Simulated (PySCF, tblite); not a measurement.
# CH₃B₃BrF₃: geometry, infrared bands and NMR shifts

What infrared bands and NMR shifts should CH₃B₃BrF₃ (`FB(F)BCB(F)Br`) show?

The runs use tblite 0.8.0 and PySCF 2.14.0, with density-fitted response routines of our own; the level of theory stands in each step. All values are computed, except where a source is named. Atoms count from 0, in the outputs and in this text.

### 1 Starting geometry

11 atoms, charge 0, multiplicity 1; geometry from: force field or distance geometry start.

Bonds of the start (Å): F0–B1 1.42, B1–F2 1.47, B1–B3 1.67, B3–C4 1.59, C4–B5 1.59, B5–F6 1.46, B5–Br7 2.01, B3–H8 1.18, C4–H9 1.10, C4–H10 1.12.

### 2 Geometry optimisation with GFN2-xTB

The job: settings as JSON, then the geometry in Å.

```
{"job": {"kind": "relax", "xc": "GFN2-xTB", "basis": "xTB"}, "charge": 0, "multiplicity": 1}
F     -3.276800     0.971000     0.026000
B     -2.174000     0.225600     0.521400
F     -2.158900    -0.246700     1.913600
B     -0.661500     0.510800    -0.121700
C      0.471800    -0.535100     0.262600
B      1.926000     0.038300    -0.046900
F      2.316500     1.195600     0.751400
Br     3.370200    -1.327500    -0.329300
H     -0.435100     1.423800    -0.828900
H      0.334700    -0.830700     1.308300
H      0.292500    -1.422400    -0.402700
```

Command:

```
$ OMP_NUM_THREADS=1 python probes_run.py task.json out
```

The driver reads the jobs from task.json and runs them one after another.

The log of the run:

```text
step      E/eV     max force
  0    -700.48826    3.856
  1    -701.24578    2.602
  2    -701.58896    4.423
  3    -701.84896    1.135
  4    -701.93466    0.534
  5    -701.97843    0.453
  6    -701.99386    0.446
  7    -702.01987    0.343
  8    -702.03032    0.397
  9    -702.03937    0.258
 10    -702.04390    0.203
 11    -702.04782    0.171
 12    -702.05051    0.197
 13    -702.05231    0.143
 14    -702.05332    0.094
 15    -702.05441    0.104
 16    -702.05616    0.156
 17    -702.05862    0.215
 18    -702.06103    0.177
 19    -702.06267    0.097
 20    -702.06362    0.088
 21    -702.06435    0.089
 22    -702.06517    0.096
 23    -702.06583    0.068
 24    -702.06635    0.063
 25    -702.06692    0.065
 26    -702.06770    0.099
 27    -702.06888    0.136
 28    -702.07073    0.144
 29    -702.07337    0.181
 30    -702.07649    0.194
 31    -702.07980    0.212
 32    -702.08333    0.227
 33    -702.08763    0.251
 34    -702.09011    0.480
 35    -702.09575    0.286
 36    -702.09999    0.156
 37    -702.10356    0.238
 38    -702.10522    0.159
 39    -702.10933    0.329
 40    -702.11586    0.265
 41    -702.12118    0.352
 42    -702.11907    0.599
 43    -702.12777    0.236
 44    -702.13022    0.124
 45    -702.13494    0.165
 46    -702.13935    0.249
 47    -702.14194    0.142
 48    -702.14370    0.326
 49    -702.14783    0.160
 50    -702.15279    0.181
 51    -702.15456    0.568
 52    -702.15872    0.383
 53    -702.16349    0.208
 54    -702.16581    0.168
 55    -702.16848    0.243
 56    -702.17473    0.181
 57    -702.17720    0.115
 58    -702.17891    0.129
 59    -702.18167    0.179
 60    -702.18458    0.158
 61    -702.18727    0.152
 62    -702.18932    0.146
 63    -702.19134    0.099
 64    -702.19313    0.112
 65    -702.19458    0.117
 66    -702.19597    0.093
 67    -702.19783    0.118
 68    -702.20037    0.135
 69    -702.20326    0.213
 70    -702.19956    0.379
 71    -702.20760    0.187
 72    -702.20961    0.155
 73    -702.21415    0.196
 74    -702.21523    0.144
 75    -702.21720    0.116
 76    -702.21860    0.088
 77    -702.21972    0.117
 78    -702.22056    0.130
 79    -702.22125    0.083
 80    -702.22185    0.087
 81    -702.22271    0.112
 82    -702.22446    0.166
 83    -702.22750    0.179
 84    -702.23111    0.151
 85    -702.23426    0.126
 86    -702.23629    0.093
 87    -702.23723    0.157
 88    -702.23828    0.081
 89    -702.23985    0.084
 90    -702.24397    0.217
 91    -702.24565    0.085
 92    -702.24685    0.101
 93    -702.24776    0.118
 94    -702.24863    0.118
 95    -702.25046    0.127
 96    -702.25195    0.095
 97    -702.25136    0.171
 98    -702.25297    0.070
 99    -702.25314    0.071
100    -702.25334    0.049
101    -702.25353    0.042
102    -702.25375    0.048
103    -702.25415    0.063
104    -702.25468    0.079
105    -702.25542    0.071
106    -702.25588    0.062
107    -702.25609    0.037
108    -702.25625    0.032
109    -702.25639    0.030
110    -702.25673    0.043
111    -702.25702    0.051
112    -702.25748    0.051
113    -702.25797    0.042
114    -702.25855    0.052
115    -702.25911    0.056
116    -702.25979    0.167
117    -702.26105    0.080
118    -702.26371    0.116
119    -702.26598    0.329
120    -702.25943    0.766
121    -702.26872    0.229
122    -702.27136    0.100
123    -702.27197    0.111
124    -702.27265    0.052
125    -702.27297    0.044
126    -702.27307    0.033
127    -702.27315    0.043
128    -702.27332    0.052
129    -702.27359    0.067
130    -702.27412    0.101
131    -702.27510    0.152
132    -702.27671    0.219
133    -702.27918    0.196
134    -702.28117    0.108
135    -702.28190    0.105
136    -702.28259    0.092
137    -702.28369    0.102
138    -702.28462    0.111
139    -702.28112    0.448
140    -702.28597    0.106
141    -702.28644    0.060
142    -702.28710    0.036
143    -702.28741    0.094
144    -702.28759    0.053
145    -702.28780    0.018
146    -702.28793    0.031
147    -702.28800    0.012
148    -702.28803    0.022
149    -702.28805    0.010
```

Along the way: (not every step is listed)

```tsv
step	energy from step 0 (eV)	largest force (eV/Å)
0	0.0000	3.8561
1	-0.7575	2.6019
2	-1.1007	4.4234
3	-1.3607	1.1346
4	-1.4464	0.5344
5	-1.4902	0.4529
6	-1.5056	0.4456
7	-1.5316	0.3427
8	-1.5421	0.3974
21	-1.5761	0.0892
34	-1.6019	0.4803
47	-1.6537	0.1418
60	-1.6963	0.1583
73	-1.7259	0.1962
86	-1.7480	0.0932
99	-1.7649	0.0707
112	-1.7692	0.0506
125	-1.7847	0.0444
138	-1.7964	0.1107
144	-1.7993	0.0525
145	-1.7995	0.0181
146	-1.7997	0.0314
147	-1.7997	0.0122
148	-1.7998	0.0216
149	-1.7998	0.0097
```

Distances of close pairs at the start and the end, largest changes first:

```tsv
bond	before (Å)	after (Å)	change (Å)
B5–F6	1.459	1.314	-0.145
B1–F2	1.470	1.326	-0.144
B5–Br7	2.008	1.871	-0.137
F0–B1	1.420	1.324	-0.096
C4–H10	1.123	1.090	-0.033
C4–B5	1.594	1.581	-0.013
B3–C4	1.589	1.581	-0.008
B1–B3	1.668	1.675	+0.006
```

The final coordinates are the input of the step that follows.

### 3 Infrared spectrum with GFN2-xTB

The job: settings as JSON, then the geometry in Å.

```
{"job": {"kind": "ir", "xc": "GFN2-xTB", "basis": "xTB"}, "charge": 0, "multiplicity": 1}
F     -2.974346     0.182970     0.968515
B     -1.782099     0.697160     0.707670
F     -1.543702     1.776728     1.439696
B     -0.688288     0.093081    -0.407155
C      0.443358    -0.929680     0.008072
B      1.637147    -0.058672     0.569474
F      1.718687     0.215518     1.851838
Br     2.975703     0.663967    -0.519602
H     -0.665014     0.479499    -1.514162
H      0.107497    -1.602128     0.798425
H      0.776483    -1.515773    -0.848893
```

The log of the run:

```text
mode    cm-1     km/mol
  1      20.4      1.66
  2      25.2      2.69
  3      42.1      0.06
  4     101.6      1.24
  5     150.2      9.33
  6     220.5      1.13
  7     259.3      5.23
  8     309.2     18.80
  9     404.7     23.06
 10     449.8     31.69
 11     524.3     64.75
 12     541.0      8.61
 13     650.9     10.66
 14     682.9     54.76
 15     842.9      6.75
 16     936.2     91.49
 17     967.2     87.02
 18    1029.9    297.78
 19    1090.0    166.24
 20    1105.5     70.00
 21    1196.4    261.43
 22    1225.9    163.33
 23    1262.4    425.36
 24    1458.0      6.07
 25    2629.5     59.94
 26    2987.0      9.88
 27    2990.5     21.21
```

The strongest bands and the atoms that carry them (share of the mass-weighted mode):

```tsv
cm⁻¹	km/mol	atoms
936	91.5	H8 30 %, H10 21 %, C4 19 %, B5 16 %
967	87.0	C4 27 %, B5 24 %, B3 24 %, H9 14 %
1030	297.8	C4 23 %, B5 20 %, B3 20 %, H9 15 %
1090	166.2	H9 61 %, H10 19 %, C4 12 %
1106	70.0	H10 37 %, H8 24 %, B3 18 %
1196	261.4	B1 69 %, F2 19 %
1226	163.3	B1 60 %, F0 17 %
1262	425.4	B5 63 %, F6 23 %
```

### 4 NMR shieldings: PBE0/pcSseg-1

The job, as its differences from that of step 3:

```diff
@@ -1,2 +1,2 @@
-{"job": {"kind": "ir", "xc": "GFN2-xTB", "basis": "xTB"}, "charge": 0, "multiplicity": 1}
+{"job": {"kind": "nmr", "xc": "PBE0", "basis": "pcSseg-1"}, "charge": 0, "multiplicity": 1}
 F     -2.974346     0.182970     0.968515
```

With the program's defaults for keys left out, this is: GIAO PBE0/pcSseg-1 NMR shielding, non-relativistic, gas phase.

The log of the run:

```text
coarse grid: 51368 points
cycle   1  E = -2987.2004887972  dE = -3.123e-01  |g| = 1.018e+00  |ddm| = 3.163e+00
cycle   2  E = -2987.1104548015  dE =  9.003e-02  |g| = 1.174e+00  |ddm| = 1.006e+00
cycle   3  E = -2987.3020511454  dE = -1.916e-01  |g| = 2.040e-01  |ddm| = 6.882e-01
cycle   4  E = -2987.3074038170  dE = -5.353e-03  |g| = 5.129e-02  |ddm| = 1.258e-01
cycle   5  E = -2987.3078383016  dE = -4.345e-04  |g| = 1.311e-02  |ddm| = 4.074e-02
cycle   6  E = -2987.3078681754  dE = -2.987e-05  |g| = 2.930e-03  |ddm| = 9.364e-03
cycle   7  E = -2987.3078694242  dE = -1.249e-06  |g| = 9.315e-04  |ddm| = 2.512e-03
final grid: 108840 points
cycle   8  E = -2987.3078763447  dE =  5.432e-08  |g| = 1.181e-03  |ddm| = 1.701e-03
cycle   9  E = -2987.3078761762  dE =  1.685e-07  |g| = 1.571e-03  |ddm| = 1.680e-03
cycle  10  E = -2987.3078766110  dE = -4.348e-07  |g| = 1.052e-04  |ddm| = 9.012e-04
cycle  11  E = -2987.3078766132  dE = -2.223e-09  |g| = 1.100e-05  |ddm| = 7.875e-05
cycle  12  E = -2987.3078766133  dE = -1.774e-11  |g| = 3.896e-06  |ddm| = 1.113e-05
converged SCF energy = -2987.3078766133

GIAO shielding tensors (ppm)
atom      isotropic    diamagn.    paramagn.     s11        s22        s33       span
  0 F      215.847     466.681    -250.834     20.927    261.369    365.244    344.317
  1 B       69.560     193.268    -123.708     32.947     81.209     94.524     61.576
  2 F      215.712     468.764    -253.052     21.576    259.323    366.237    344.662
  3 B        7.274     198.089    -190.815    -71.471    -46.110    139.402    210.872
  4 C      138.709     257.696    -118.988     67.125    143.550    205.451    138.326
  5 B       53.083     191.065    -137.982     11.438     70.608     77.202     65.764
  6 F      159.186     466.399    -307.213     -2.875     95.543    384.889    387.765
  7 Br    2195.979    3124.675    -928.696   1543.879   2397.676   2646.382   1102.503
  8 H       22.883      30.186      -7.303     13.886     25.990     28.773     14.886
  9 H       28.681      31.672      -2.991     25.006     27.640     33.396      8.390
 10 H       28.211      31.106      -2.895     25.217     27.757     31.659      6.442
```

It took 45 s on 1 thread of Arm Neoverse N1, shared host; peak memory 0.75 GiB.

Shifts follow as δ = σ(reference) − σ, with reference shieldings (ppm) from runs at the same level and on the same kind of geometry: ¹H TMS 31.72, ¹³C TMS 186.9, ¹⁹F CFCl3 170.9, ¹¹B BF3·OEt2 100.1, ⁷⁹Br HBr 2622. The references are single molecules in the gas phase, so shifts against H2O, NH3, PH3, H3PO4 or CFCl3 are not on the usual liquid scales and can be off by tens of ppm. Atoms listed in one row are averaged.

```tsv
atoms	environment	σ (ppm)	δ (ppm)	δ scaled to CDCl3
C4	sp3 CH2 bonded to 2 B	138.7	48.2	45.1
H8	hydrogen on a boron bonded to C, B	22.88	8.83	–
H9, H10	hydrogen on an sp3 CH2 bonded to 2 B	28.45	3.27	3.19
F6	fluorine bonded to B	159.2	11.8	–
F0, F2	fluorine bonded to B	215.8	-44.8	–
B3	boron bonded to C, B, H	7.3	92.8	–
B5	boron bonded to C, Br, F	53.1	47.0	–
B1	boron bonded to B, 2 F	69.6	30.5	–
Br7	bromine bonded to B	2196	426	–
```

The scaled column applies a straight-line fit of computed shieldings to shifts measured in CDCl3, with any fitted terms for Cl, Br or S neighbours, and one for carbons that bear F (root-mean-square error 0.16 ppm for H, 1.9 ppm for C).

The run also stored atomic charges by several schemes (e):

```tsv
atoms	Mulliken	IAO	Hirshfeld	ESP fit
F0, F2	-0.29	-0.31	-0.15	-0.27
B1	0.70	0.63	0.25	0.57
B3	-0.07	0.02	0.12	0.09
C4	-0.62	-0.56	-0.21	-0.22
B5	0.59	0.41	0.23	0.26
F6	-0.25	-0.29	-0.12	-0.17
Br7	-0.20	0.00	-0.04	-0.08
```

Mayer bond orders: F0–B1 1.10, B1–F2 1.10, B1–B3 0.98, B3–C4 1.02, C4–B5 0.98, B5–F6 1.16, B5–Br7 1.12.

### 5 Summary of results

| quantity | value |
| --- | --- |
| strongest single infrared mode (GFN2-xTB) | 1262 cm⁻¹, 425 km/mol |
| zero-point energy (GFN2-xTB) | 34.5 kcal/mol |
| ¹³C shifts against TMS (PBE0/pcSseg-1) | 48.2 ppm |
| ¹H shifts against TMS (PBE0/pcSseg-1, means over atoms taken as alike) | 8.83, 3.27 ppm |
| ¹⁹F shifts against CFCl3 (PBE0/pcSseg-1, means over atoms taken as alike) | 11.8, -44.8 ppm |
| ¹¹B shifts against BF3·OEt2 (PBE0/pcSseg-1) | 92.8, 47.0, 30.5 ppm |
| ⁷⁹Br shifts against HBr (PBE0/pcSseg-1) | 426 ppm |

In words: Relaxing lowered the energy by 1.800 eV in 149 steps; the close pair that moved most is B5–F6, from 1.459 to 1.314 Å. No mode is imaginary among the 27: a minimum at this level. The strongest single mode, at 1262 cm⁻¹, moves mainly B5. GFN2-xTB is a fitted tight-binding method: band positions and strengths are rough. Its intensities can rank the bands wrongly. At PBE0/pcSseg-1: The largest span, 1103 ppm, is at Br7, where the paramagnetic term is -929 ppm. Spin-orbit coupling is left out, which matters for shieldings and couplings at and beside the heavy atoms.
